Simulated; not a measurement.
# TaSb: a trial structure relaxed, part 2 of 4

Aim: relax a trial structure of TaSb and see where it ends.

DFT PBE, scalar-relativistic, plane waves, PAW.

### 3 Rough relaxation on the coarse mesh

The input, input.yaml:

```yaml
crystal:
  lattice:
    - [6.74364948, 0.0, 0.0]
    - [0.0, 4.21478093, 0.0]
    - [0.0, 0.0, 7.30021471]
  atoms:
    - { symbol: Ta, position: [0.0, 0.75, 0.75] }
    - { symbol: Ta, position: [0.0, 0.25, 0.25] }
    - { symbol: Sb, position: [0.76, 0.75, 0.41666667] }
    - { symbol: Sb, position: [0.24, 0.25, 0.58333333] }
basis:
  ecutwfc: 420
kpoints:
  mp_grid: { grid: [4, 4, 4] }
hamiltonian:
  xc: pbe
scf:
  occupations: { method: gaussian, width: 0.1 }
  lower_state_search: "off"
output:
  forces: true
  stress: true
  eigenvalues: true
relax:
  adjacent_minimum: "off"
  f_tol: 0.04
  max_steps: 70
  cell: { stress_tol: 0.4 }
```

The run is started by

```sh
$ dft run input.yaml --threads 1 --pin off --max-ram 2560MiB --backend cpu --events-out ev --progress --plain --runs-dir out
```

Standard output:

```text
Warning: RAYON_NUM_THREADS=1 ignored (pool sized by the plan → 1); use --threads N
Engine: dft, x86_64-unknown-linux-gnu
Pseudopotentials: kind: paw
Pseudopotential: Ta, paw, valence charge 13, recommended cutoff 420 eV (normal), Ta.paw
Pseudopotential: Sb, paw, valence charge 15, recommended cutoff 420 eV (normal), Sb.paw
Functional definition: PBE
  parameter kappa = 0.804
  parameter beta = 0.06672455060314922
  exchange = pbe_x(kappa = kappa, mu = beta*pi^2/3)
  correlation = pbe_c(beta = beta)
Crystal: 4 atoms, lattice volume = 207.494 Å³
Basis set: ecut = 420 eV, 4049 PW (Γ), exchange–correlation on 96×60×100 points (8 copies of the dense FFT grid, shifted against one another)
Bands: 34, of which v1, the nominal top of the filled ones, is band 28 counted from 1 (27 counted from 0)
Symmetry: 4 space group operations
Space group: P21/m (ITA 11), of the structure as read, at distance tolerance 5.9e-5 Å
k-points: 30 of 64
Non-local potential: Ta, projectors of the file, l = 0: 3, l = 1: 2, l = 2: 2, l = 3: 1
Non-local potential: Sb, projectors of the file, l = 0: 2, l = 1: 2, l = 2: 2, l = 3: 2
PAW form: soft (Blöchl's): semilocal exchange-correlation on the pseudo side does not see the compensation charge
PAW one-centre angular grid: Ta, 590 points (default); XC on 64 Gauss nodes
PAW one-centre angular grid: Sb, 590 points (default); XC on 64 Gauss nodes
Initial density: superposition of atomic densities (neutral atoms: chi_scale 0, normalization atom), corrected by the library's trained network
Initial wavefunctions: pseudopotential atomic-orbital guess
Functional: x = pbe(κ = 0.804, μ = 0.2195149727645171), c = pbe(β = 0.06672455060314922)
SCF iter   1: F=—  HF=-32825.571038 eV  |F-HF|=—  |Δ(HF+E_count)|=         —  Δρ=7.86e-3  dr2=3.16e-1  ethr=1.77e-3  ⟨swp⟩=6.0  Hψ=4361  notcnv=0
preconditioner: auto → LDOS  [metal: Δε(μ)=0.022 eV  Ē_g=3.758 eV  σ=0.100 eV  W_gap=0.12  n_scr=38 (ndim 8)  ℏωp=11.5 eV  f_vac=0.234  D(μ)=6.04/eV (n_scr^D=42)  β→1.0]
SCF iter   2: F=—  HF=-32825.556744 eV  |F-HF|=—  |Δ(HF+E_count)|=   1.43e-2  Δρ=6.55e-3  dr2=1.62e-1  ethr=5.64e-4  ⟨swp⟩=2.6  Hψ=1666  notcnv=0
SCF iter   3: F=—  HF=-32825.533734 eV  |F-HF|=—  |Δ(HF+E_count)|=   2.30e-2  Δρ=1.26e-3  dr2=5.60e-3  ethr=2.90e-4  ⟨swp⟩=2.1  Hψ=1426  notcnv=0
SCF iter   4: F=—  HF=-32825.533736 eV  |F-HF|=—  |Δ(HF+E_count)|=   2.50e-6  Δρ=4.77e-4  dr2=4.48e-4  ethr=1.00e-5  ⟨swp⟩=2.1  Hψ=1289  notcnv=0
SCF iter   5: F=—  HF=-32825.533720 eV  |F-HF|=—  |Δ(HF+E_count)|=   1.64e-5  Δρ=1.29e-4  dr2=5.60e-5  ethr=7.99e-7  ⟨swp⟩=2.0  Hψ=1740  notcnv=0
SCF iter   6: F=—  HF=-32825.533590 eV  |F-HF|=—  |Δ(HF+E_count)|=   1.30e-4  Δρ=3.42e-5  dr2=4.19e-6  ethr=9.99e-8  ⟨swp⟩=2.0  Hψ=1250  notcnv=0
SCF iter   7: F=—  HF=-32825.533593 eV  |F-HF|=—  |Δ(HF+E_count)|=   2.93e-6  Δρ=1.30e-5  dr2=5.64e-7  ethr=7.48e-9  ⟨swp⟩=3.0  Hψ=2006  notcnv=0
SCF iter   8: F=-32825.533593 eV  HF=-32825.533593 eV  |F-HF|=1.71e-8  |Δ(HF+E_count)|=   1.40e-7  Δρ=4.40e-6  dr2=5.42e-8  ethr=1.79e-10  ⟨swp⟩=6.3  Hψ=4548  notcnv=0
SCF 1 converged in 8 iterations: F = -32825.533593 eV  dr2 = 5.42e-8
relax step   1: F+E_penalty+E_count = -32825.53359270 eV  Δ(F+E_penalty+E_count) = +0.000e0 eV  max|allowed force component| = 1.442e0 eV/Å  Δτ_max = 0.0000 Å  P = -8.071 GPa  Ω = 207.494 Å³  (8 SCF iters, dr2 threshold 1.00e-7 eV, accepted)
Crystal: 4 atoms, lattice volume = 187.685 Å³
Basis set: ecut = 420 eV, 3649 PW (Γ), exchange–correlation on 96×60×100 points (8 copies of the dense FFT grid, shifted against one another)
Initial density: handed on by an earlier stage of this run
Initial wavefunctions: those handed on with the density
iter 1 solved again at ethr=5.82e-4 eV; its pass at ethr=3.10e-3 eV (dr2=3.26e-1 eV) is discarded
SCF iter   1: F=—  HF=-32826.755247 eV  |F-HF|=—  |Δ(HF+E_count)|=         —  Δρ=7.61e-3  dr2=3.26e-1  ethr=5.82e-4  ⟨swp⟩=1.0  Hψ=5831  notcnv=0
preconditioner: auto → LDOS  [metal: Δε(μ)=0.012 eV  Ē_g=4.223 eV  σ=0.100 eV  W_gap=0.07  n_scr=38 (ndim 8)  ℏωp=12.1 eV  f_vac=0.229  D(μ)=3.72/eV (n_scr^D=22)  β→1.0]
SCF iter   2: F=—  HF=-32826.735488 eV  |F-HF|=—  |Δ(HF+E_count)|=   1.98e-2  Δρ=5.83e-3  dr2=1.67e-1  ethr=5.81e-4  ⟨swp⟩=3.9  Hψ=2097  notcnv=0
SCF iter   3: F=—  HF=-32826.706481 eV  |F-HF|=—  |Δ(HF+E_count)|=   2.90e-2  Δρ=1.02e-3  dr2=4.86e-3  ethr=2.98e-4  ⟨swp⟩=3.2  Hψ=1853  notcnv=0
SCF iter   4: F=—  HF=-32826.705900 eV  |F-HF|=—  |Δ(HF+E_count)|=   5.81e-4  Δρ=3.25e-4  dr2=3.61e-4  ethr=8.68e-6  ⟨swp⟩=2.0  Hψ=1680  notcnv=0
SCF iter   5: F=—  HF=-32826.705792 eV  |F-HF|=—  |Δ(HF+E_count)|=   1.08e-4  Δρ=1.12e-4  dr2=3.04e-5  ethr=6.44e-7  ⟨swp⟩=2.0  Hψ=1620  notcnv=0
SCF iter   6: F=—  HF=-32826.705802 eV  |F-HF|=—  |Δ(HF+E_count)|=   1.01e-5  Δρ=3.03e-5  dr2=2.45e-6  ethr=5.43e-8  ⟨swp⟩=2.2  Hψ=1723  notcnv=0
SCF iter   7: F=-32826.705804 eV  HF=-32826.705804 eV  |F-HF|=5.29e-9  |Δ(HF+E_count)|=   1.88e-6  Δρ=7.86e-6  dr2=1.93e-7  ethr=7.14e-10  ⟨swp⟩=7.3  Hψ=4698  notcnv=0
SCF 2 converged in 7 iterations: F = -32826.705804 eV  dr2 = 1.93e-7
relax step   2: F+E_penalty+E_count = -32826.70580394 eV  Δ(F+E_penalty+E_count) = -1.172e0 eV  max|allowed force component| = 7.621e-1 eV/Å  Δτ_max = 0.1115 Å  P = -3.856 GPa  Ω = 187.685 Å³  energy of the carried Pulay correction = +2.221e-3 eV  (7 SCF iters, dr2 threshold 4.00e-7 eV, accepted)
Crystal: 4 atoms, lattice volume = 172.826 Å³
Basis set: ecut = 420 eV, 3369 PW (Γ), exchange–correlation on 96×60×100 points (8 copies of the dense FFT grid, shifted against one another)
iter 1 solved again at ethr=5.50e-4 eV; its pass at ethr=3.10e-3 eV (dr2=3.08e-1 eV) is discarded
SCF iter   1: F=—  HF=-32827.583765 eV  |F-HF|=—  |Δ(HF+E_count)|=         —  Δρ=8.74e-3  dr2=3.09e-1  ethr=5.50e-4  ⟨swp⟩=1.0  Hψ=5953  notcnv=0
preconditioner: auto → LDOS  [metal: Δε(μ)=0.082 eV  Ē_g=4.354 eV  σ=0.100 eV  W_gap=0.43  n_scr=38 (ndim 8)  ℏωp=12.6 eV  f_vac=0.211  D(μ)=1.48/eV (n_scr^D=4)  β→1.0]
SCF iter   2: F=—  HF=-32827.675348 eV  |F-HF|=—  |Δ(HF+E_count)|=   9.16e-2  Δρ=1.02e-2  dr2=8.90e-1  ethr=5.50e-4  ⟨swp⟩=3.4  Hψ=2161  notcnv=0  recentre
SCF iter   3: F=—  HF=-32827.536991 eV  |F-HF|=—  |Δ(HF+E_count)|=   1.38e-1  Δρ=2.48e-3  dr2=1.67e-2  ethr=5.50e-4  ⟨swp⟩=3.0  Hψ=1758  notcnv=0  defer=18
SCF iter   4: F=—  HF=-32827.535250 eV  |F-HF|=—  |Δ(HF+E_count)|=   1.74e-3  Δρ=5.04e-4  dr2=7.46e-4  ethr=2.97e-5  ⟨swp⟩=2.0  Hψ=1243  notcnv=0  defer=18
SCF iter   5: F=—  HF=-32827.535098 eV  |F-HF|=—  |Δ(HF+E_count)|=   1.52e-4  Δρ=1.56e-4  dr2=7.53e-5  ethr=1.33e-6  ⟨swp⟩=2.0  Hψ=1605  notcnv=0  defer=18
SCF iter   6: F=—  HF=-32827.534973 eV  |F-HF|=—  |Δ(HF+E_count)|=   1.25e-4  Δρ=4.14e-5  dr2=3.38e-6  ethr=1.35e-7  ⟨swp⟩=2.0  Hψ=1621  notcnv=0  defer=18
SCF iter   7: F=—  HF=-32827.534975 eV  |F-HF|=—  |Δ(HF+E_count)|=   2.48e-6  Δρ=1.25e-5  dr2=5.11e-7  ethr=7.14e-10  ⟨swp⟩=9.3  Hψ=4799  notcnv=0
SCF iter   8: F=-32827.534976 eV  HF=-32827.534976 eV  |F-HF|=1.61e-8  |Δ(HF+E_count)|=   2.81e-7  Δρ=5.21e-6  dr2=7.28e-8  ethr=7.14e-10  ⟨swp⟩=5.6  Hψ=3683  notcnv=0
SCF 3 converged in 8 iterations: F = -32827.534976 eV  dr2 = 7.28e-8
relax step   3: F+E_penalty+E_count = -32827.53497565 eV  Δ(F+E_penalty+E_count) = -8.292e-1 eV  max|allowed force component| = 1.228e0 eV/Å  Δτ_max = 0.1161 Å  P = -3.743 GPa  Ω = 172.826 Å³  energy of the carried Pulay correction = +4.039e-3 eV  (8 SCF iters, dr2 threshold 4.00e-7 eV, accepted)
[... from here on, the SCF cycles and remarks between the steps are left out ...]
relax step   4: F+E_penalty+E_count = -32828.46804195 eV  Δ(F+E_penalty+E_count) = -9.331e-1 eV  max|allowed force component| = 1.366e0 eV/Å  Δτ_max = 0.1511 Å  P = -3.376 GPa  Ω = 158.708 Å³  energy of the carried Pulay correction = +5.904e-3 eV  (8 SCF iters, dr2 threshold 4.00e-7 eV, accepted)
relax step   5: F+E_penalty+E_count = -32829.50575346 eV  Δ(F+E_penalty+E_count) = -1.038e0 eV  max|allowed force component| = 8.552e-1 eV/Å  Δτ_max = 0.1900 Å  P = -3.094 GPa  Ω = 144.193 Å³  energy of the carried Pulay correction = +7.979e-3 eV  (8 SCF iters, dr2 threshold 4.00e-7 eV, accepted)
relax step   6: F+E_penalty+E_count = -32830.18350071 eV  Δ(F+E_penalty+E_count) = -6.777e-1 eV  max|allowed force component| = 1.153e0 eV/Å  Δτ_max = 0.1509 Å  P = -1.012 GPa  Ω = 129.696 Å³  energy of the carried Pulay correction = +1.023e-2 eV  (8 SCF iters, dr2 threshold 4.00e-7 eV, accepted)
relax step   7: F+E_penalty+E_count = -32830.77052289 eV  Δ(F+E_penalty+E_count) = -5.870e-1 eV  max|allowed force component| = 7.054e-1 eV/Å  Δτ_max = 0.1958 Å  P = -2.447 GPa  Ω = 122.011 Å³  energy of the carried Pulay correction = +1.150e-2 eV  (7 SCF iters, dr2 threshold 4.00e-7 eV, accepted)
relax step   8: F+E_penalty+E_count = -32830.93951210 eV  Δ(F+E_penalty+E_count) = -1.690e-1 eV  max|allowed force component| = 1.094e0 eV/Å  Δτ_max = 0.1291 Å  P = +2.543 GPa  Ω = 110.365 Å³  energy of the carried Pulay correction = +1.354e-2 eV  (7 SCF iters, dr2 threshold 4.00e-7 eV, accepted)
relax step   9: F+E_penalty+E_count = -32831.05234475 eV  Δ(F+E_penalty+E_count) = -1.128e-1 eV  max|allowed force component| = 8.890e-1 eV/Å  Δτ_max = 0.1927 Å  P = +0.624 GPa  Ω = 111.338 Å³  energy of the carried Pulay correction = +1.336e-2 eV  (8 SCF iters, dr2 threshold 4.00e-7 eV, accepted)
relax step  10: F+E_penalty+E_count = -32831.45473932 eV  Δ(F+E_penalty+E_count) = -4.024e-1 eV  max|allowed force component| = 6.692e-1 eV/Å  Δτ_max = 0.1953 Å  P = -0.706 GPa  Ω = 109.219 Å³  energy of the carried Pulay correction = +1.375e-2 eV  (7 SCF iters, dr2 threshold 4.00e-7 eV, accepted)
relax step  11: F+E_penalty+E_count = -32831.83291967 eV  Δ(F+E_penalty+E_count) = -3.782e-1 eV  max|allowed force component| = 6.240e-1 eV/Å  Δτ_max = 0.1956 Å  P = +0.078 GPa  Ω = 106.174 Å³  energy of the carried Pulay correction = +1.431e-2 eV  (7 SCF iters, dr2 threshold 4.00e-7 eV, accepted)
relax step  12: F+E_penalty+E_count = -32832.16391108 eV  Δ(F+E_penalty+E_count) = -3.310e-1 eV  max|allowed force component| = 3.595e-1 eV/Å  Δτ_max = 0.1999 Å  P = +1.935 GPa  Ω = 104.916 Å³  energy of the carried Pulay correction = +1.454e-2 eV  (6 SCF iters, dr2 threshold 4.00e-7 eV, accepted)
relax step  13: F+E_penalty+E_count = -32832.18756597 eV  Δ(F+E_penalty+E_count) = -2.365e-2 eV  max|allowed force component| = 4.242e-1 eV/Å  Δτ_max = 0.1174 Å  P = -0.558 GPa  Ω = 107.915 Å³  energy of the carried Pulay correction = +1.399e-2 eV  (7 SCF iters, dr2 threshold 4.00e-7 eV, accepted)
relax step  14: F+E_penalty+E_count = -32832.07263142 eV  Δ(F+E_penalty+E_count) = +1.149e-1 eV  max|allowed force component| = 8.215e-1 eV/Å  Δτ_max = 0.1679 Å  P = -0.368 GPa  Ω = 106.201 Å³  energy of the carried Pulay correction = +1.430e-2 eV  (7 SCF iters, dr2 threshold 4.00e-7 eV, rejected (line search))
relax step  15: F+E_penalty+E_count = -32832.19904619 eV  Δ(F+E_penalty+E_count) = -1.148e-2 eV  max|allowed force component| = 1.855e-1 eV/Å  Δτ_max = 0.0588 Å  P = +0.921 GPa  Ω = 106.346 Å³  energy of the carried Pulay correction = +1.427e-2 eV  (8 SCF iters, accepted)
relax step  16: F+E_penalty+E_count = -32832.20748678 eV  Δ(F+E_penalty+E_count) = -8.441e-3 eV  max|allowed force component| = 6.009e-2 eV/Å  Δτ_max = 0.0822 Å  P = -0.502 GPa  Ω = 107.570 Å³  energy of the carried Pulay correction = +1.405e-2 eV  (6 SCF iters, dr2 threshold 4.00e-7 eV, accepted)
relax step  17: F+E_penalty+E_count = -32832.21070953 eV  Δ(F+E_penalty+E_count) = -3.223e-3 eV  max|allowed force component| = 4.154e-2 eV/Å  Δτ_max = 0.0319 Å  P = -0.209 GPa  Ω = 106.544 Å³  energy of the carried Pulay correction = +1.424e-2 eV  (5 SCF iters, dr2 threshold 4.00e-7 eV, accepted)
relax step  18: F+E_penalty+E_count = -32832.21259351 eV  Δ(F+E_penalty+E_count) = -1.884e-3 eV  max|allowed force component| = 1.590e-2 eV/Å  Δτ_max = 0.0476 Å  P = +0.073 GPa  Ω = 104.972 Å³  energy of the carried Pulay correction = +1.453e-2 eV  (6 SCF iters, dr2 threshold 1.08e-7 eV, accepted)
Basis set: ecut = 420 eV, 2081 PW (Γ), exchange–correlation on 96×48×60 points (8 copies of the dense FFT grid, shifted against one another)
Initial wavefunctions: pseudopotential atomic-orbital guess (no wavefunctions were taken with the density)
iter 1 solved again at ethr=5.50e-8 eV; its pass at ethr=3.10e-3 eV (dr2=3.08e-5 eV) is discarded
SCF iter   1: F=—  HF=-32832.208843 eV  |F-HF|=—  |Δ(HF+E_count)|=         —  Δρ=1.90e-4  dr2=2.94e-6  ethr=5.50e-8  ⟨swp⟩=3.4  Hψ=7020  notcnv=0
preconditioner: auto → LDOS  [metal: Δε(μ)=0.031 eV  Ē_g=5.608 eV  σ=0.100 eV  W_gap=0.17  n_scr=24 (ndim 8)  ℏωp=16.2 eV  f_vac=0.011  D(μ)=3.09/eV (n_scr^D=18)  β→1.0]
SCF iter   2: F=—  HF=-32832.209020 eV  |F-HF|=—  |Δ(HF+E_count)|=   1.77e-4  Δρ=1.13e-5  dr2=3.00e-7  ethr=5.25e-9  ⟨swp⟩=3.0  Hψ=1819  notcnv=0
SCF iter   3: F=—  HF=-32832.209020 eV  |F-HF|=—  |Δ(HF+E_count)|=   2.92e-8  Δρ=5.14e-6  dr2=3.63e-8  ethr=5.36e-10  ⟨swp⟩=2.0  Hψ=1659  notcnv=0
SCF iter   4: F=—  HF=-32832.209020 eV  |F-HF|=—  |Δ(HF+E_count)|=   8.80e-9  Δρ=1.53e-6  dr2=5.31e-9  ethr=6.48e-11  ⟨swp⟩=2.0  Hψ=1797  notcnv=0
SCF iter   5: F=-32832.209020 eV  HF=-32832.209020 eV  |F-HF|=5.02e-10  |Δ(HF+E_count)|=   1.08e-9  Δρ=6.54e-7  dr2=5.95e-10  ethr=4.57e-12  ⟨swp⟩=5.1  Hψ=3811  notcnv=0
SCF 19 converged in 5 iterations: F = -32832.209020 eV  dr2 = 5.95e-10
relax step  19: F+E_penalty+E_count = -32832.20902029 eV  Δ(F+E_penalty+E_count) = +3.573e-3 eV  max|allowed force component| = 1.585e-2 eV/Å  Δτ_max = 0.0000 Å  P = +0.057 GPa  Ω = 104.972 Å³  stress off target by 8.63e-2 GPa  SCF on the basis re-selected at this cell (its energy is not comparable with the rows above)  (5 SCF iters)
basis re-selected at this cell: Δ(F+E_penalty+E_count) = +3.573e-3 eV, ΔP = -0.016 GPa vs the last step (what re-selecting the basis moved, of the pressure what is left beyond the Pulay correction that the steps carried, after the strain that the cell walked since its last selection, with what the two solves' SCF thresholds leave and, on support functions, any second-order correction that the steps lacked; it is no measure of the basis error at this ecutwfc). The dense FFT grid was sized anew with the basis: this SCF ran on 48×24×30 points, the steps before it on 48×30×50, so part of this shift can come from that change (see relax.cell in the input reference). This SCF's stress stands 8.63e-2 GPa from its target on what of the cell is left free (relax.cell.stress_tol is 4.00e-1 GPa) and its largest allowed force component is 1.59e-2 eV/Å (relax.f_tol is 4.00e-2 eV/Å): within both
SCF converged after 5 iterations
Free energy (F): -32832.209020 eV
Harris-Foulkes:  -32832.209020 eV  (|F-HF|=5.02e-10)
Internal energy: -32832.193599 eV  (E = F + TS)
E sigma→0 (E₀):  -32832.201310 eV
Entropy (-TS):   -0.015421 eV (-3.855 meV/atom)
Fermi energy:    11.455561 eV
--- Per-component energies (eV) ---
  E_band       = -670.715258
  E_kinetic    = 1144.950149
  E_local      = -5309.221636  (includes V_loc(G=0)·N_el)
  E_nonlocal   = 755.021967
  E_hartree    = 2276.935794
  E_xc         = -712.456239
  E_vxc        = -598.834302  (∫ρ·V_xc dr)
  E_paw        = -25944.902602  (= ΣΔE_a)
  E_vpaw       = -1216.502619  (= ΣTr[D̂ρ^β])
  E_aug_tail   = 0.000294  (compensation charges beyond the density's cutoff)
  E_ewald      = -5042.521327
  E_smearing   = -0.015421  (= −TS)
  E_closure    = 0.000000  (closes the sum)
  Σ components = -32832.209020   (vs F -32832.209020, Δ=0.00e0)
--- Forces (eV/Å), atoms counted from 1 ---
  atom   1  Ta     0.01585319     0.00000000     0.01464887
  atom   2  Ta    -0.01585319     0.00000000    -0.01464887
  atom   3  Sb    -0.00671322     0.00000000     0.00098055
  atom   4  Sb     0.00671322     0.00000000    -0.00098055
  max |Σ_I F_I| component: 1.52e-18 eV/Å
--- Stress (GPa, compression-positive) ---
        0.018490       0.000000       0.026789
        0.000000       0.077089       0.000000
        0.026789       0.000000       0.075678
  P = ⅓ Tr σ = 0.0571 GPa (0.571 kbar)
--- Band table (eV; the first three rows and the last of 30) ---
  k-point 0: bands = ["-56.1553", "-56.0391", "-23.0481", "-22.8611", "-22.7287", "-22.7198", "-22.2468", "-22.0358", "-16.8704", "-16.8681", "-16.8085", "-16.8029", "-16.7558", "-16.7540", "-16.7224", "-16.7211", "-16.7135", "-16.7095", "0.7745", "2.2881", "5.8817", "7.9597", "8.6224", "10.0996", "10.5125", "10.5407", "11.1936", "11.8131", "12.4388", "13.7538", "13.8914", "13.9789", "15.2003", "15.3739"]
  k-point 1: bands = ["-56.1385", "-56.0562", "-22.9854", "-22.7740", "-22.7595", "-22.6533", "-22.3183", "-22.1720", "-16.8698", "-16.8676", "-16.8090", "-16.8026", "-16.7556", "-16.7543", "-16.7229", "-16.7203", "-16.7138", "-16.7099", "1.1259", "2.2473", "6.4069", "8.0394", "8.1699", "8.7952", "10.5657", "10.8238", "11.0620", "12.5618", "12.9431", "13.1082", "13.4193", "13.8749", "13.9680", "15.4547"]
  k-point 2: bands = ["-56.1014", "-56.0935", "-22.8698", "-22.8686", "-22.5032", "-22.5010", "-22.4736", "-22.4686", "-16.8688", "-16.8674", "-16.8095", "-16.8024", "-16.7551", "-16.7551", "-16.7240", "-16.7192", "-16.7123", "-16.7115", "1.6822", "2.0239", "7.2507", "7.2939", "8.1111", "8.6176", "10.4012", "10.7408", "11.7335", "11.7792", "11.8465", "12.1002", "14.4125", "14.4685", "14.4761", "14.6579"]
  k-point 29: bands = ["-56.0901", "-56.0901", "-23.0609", "-23.0609", "-22.7753", "-22.7753", "-22.1444", "-22.1444", "-16.8298", "-16.8298", "-16.7854", "-16.7854", "-16.7782", "-16.7782", "-16.7192", "-16.7192", "-16.7075", "-16.7075", "3.6506", "3.6506", "7.2344", "7.2344", "8.8725", "8.8725", "9.8921", "9.8921", "10.6179", "10.6179", "11.2423", "11.2423", "13.6515", "13.6515", "15.1081", "15.1081"]
--- Relaxed structure (18 steps of the walk, 17 accepted, 1 SCFs on fresh bases) ---
  F+E_penalty+E_count = -32832.20902029 eV   max|allowed force component| = 1.585e-2 eV/Å   (the final SCF, on the basis selected at the relaxed cell)
  cell:  # Å, volume = 104.9723 Å³
    - [7.145730518394948, 2.5202425952345366e-32, 0.17502305754458466]
    - [1.7688884081158615e-32, 3.309270150412988, -2.5777341895213263e-32]
    - [0.18946801773513194, -4.4647665824979225e-32, 4.443752287309918]
  atoms:
    - { symbol: Ta, position: [-0.038496188226151834, 0.75, 0.7519182083723089] }
    - { symbol: Ta, position: [0.038496188226151834, 0.25, 0.2480817916276912] }
    - { symbol: Sb, position: [0.6973501815893406, 0.75, 0.2817864334175321] }
    - { symbol: Sb, position: [0.3026498184106596, 0.25, 0.718213566582468] }
```

It took 6 min on 1 thread of Intel Xeon at 2.70GHz, shared host; peak memory 0.56 GiB.

Relaxation path:

```
step  E - E(step 1) (eV/cell)  largest force component (eV/Å)  pressure (GPa)  volume (Å³)
   1                   0.0000                          1.4419           -8.07       207.49
   2                  -1.1722                          0.7621           -3.86       187.69
   3                  -2.0014                          1.2279           -3.74       172.83
   4                  -2.9344                          1.3658           -3.38       158.71
   5                  -3.9722                          0.8552           -3.09       144.19
   6                  -4.6499                          1.1530           -1.01       129.70
   7                  -5.2369                          0.7054           -2.45       122.01
   8                  -5.4059                          1.0937            2.54       110.37
   9                  -5.5188                          0.8890            0.62       111.34
  10                  -5.9211                          0.6692           -0.71       109.22
  11                  -6.2993                          0.6240            0.08       106.17
  12                  -6.6303                          0.3595            1.93       104.92
  13                  -6.6540                          0.4242           -0.56       107.91
  14                  -6.5390                          0.8215           -0.37       106.20
  15                  -6.6655                          0.1855            0.92       106.35
  16                  -6.6739                          0.0601           -0.50       107.57
  17                  -6.6771                          0.0415           -0.21       106.54
  18                  -6.6790                          0.0159            0.07       104.97
  19                  -6.6754                          0.0159            0.06       104.97
```

Step 1 is the start. Step 19 repeats the geometry before it on a plane-wave basis chosen anew for that cell, so its energy need not be comparable with the rows above. Step 14 was tried and not accepted.

|  | before | after | change |
| --- | --- | --- | --- |
| a (Å) | 6.744 | 7.148 | +6.0 % |
| b (Å) | 4.215 | 3.309 | -21.5 % |
| c (Å) | 7.300 | 4.448 | -39.1 % |
| β (°) | 90.00 | 86.16 | -4.3 % |
| volume (Å³/atom) | 51.87 | 26.24 | -49.4 % |
| shortest distance (Å) | 2.922 | 2.810 | -3.8 % |
| space group (0.01 Å) | P2_1/m | P2_1/m | same |

The run keeps the 4 symmetry operations of the start, so it could not have lowered the symmetry.

(Part 2 of 4 ends here.)
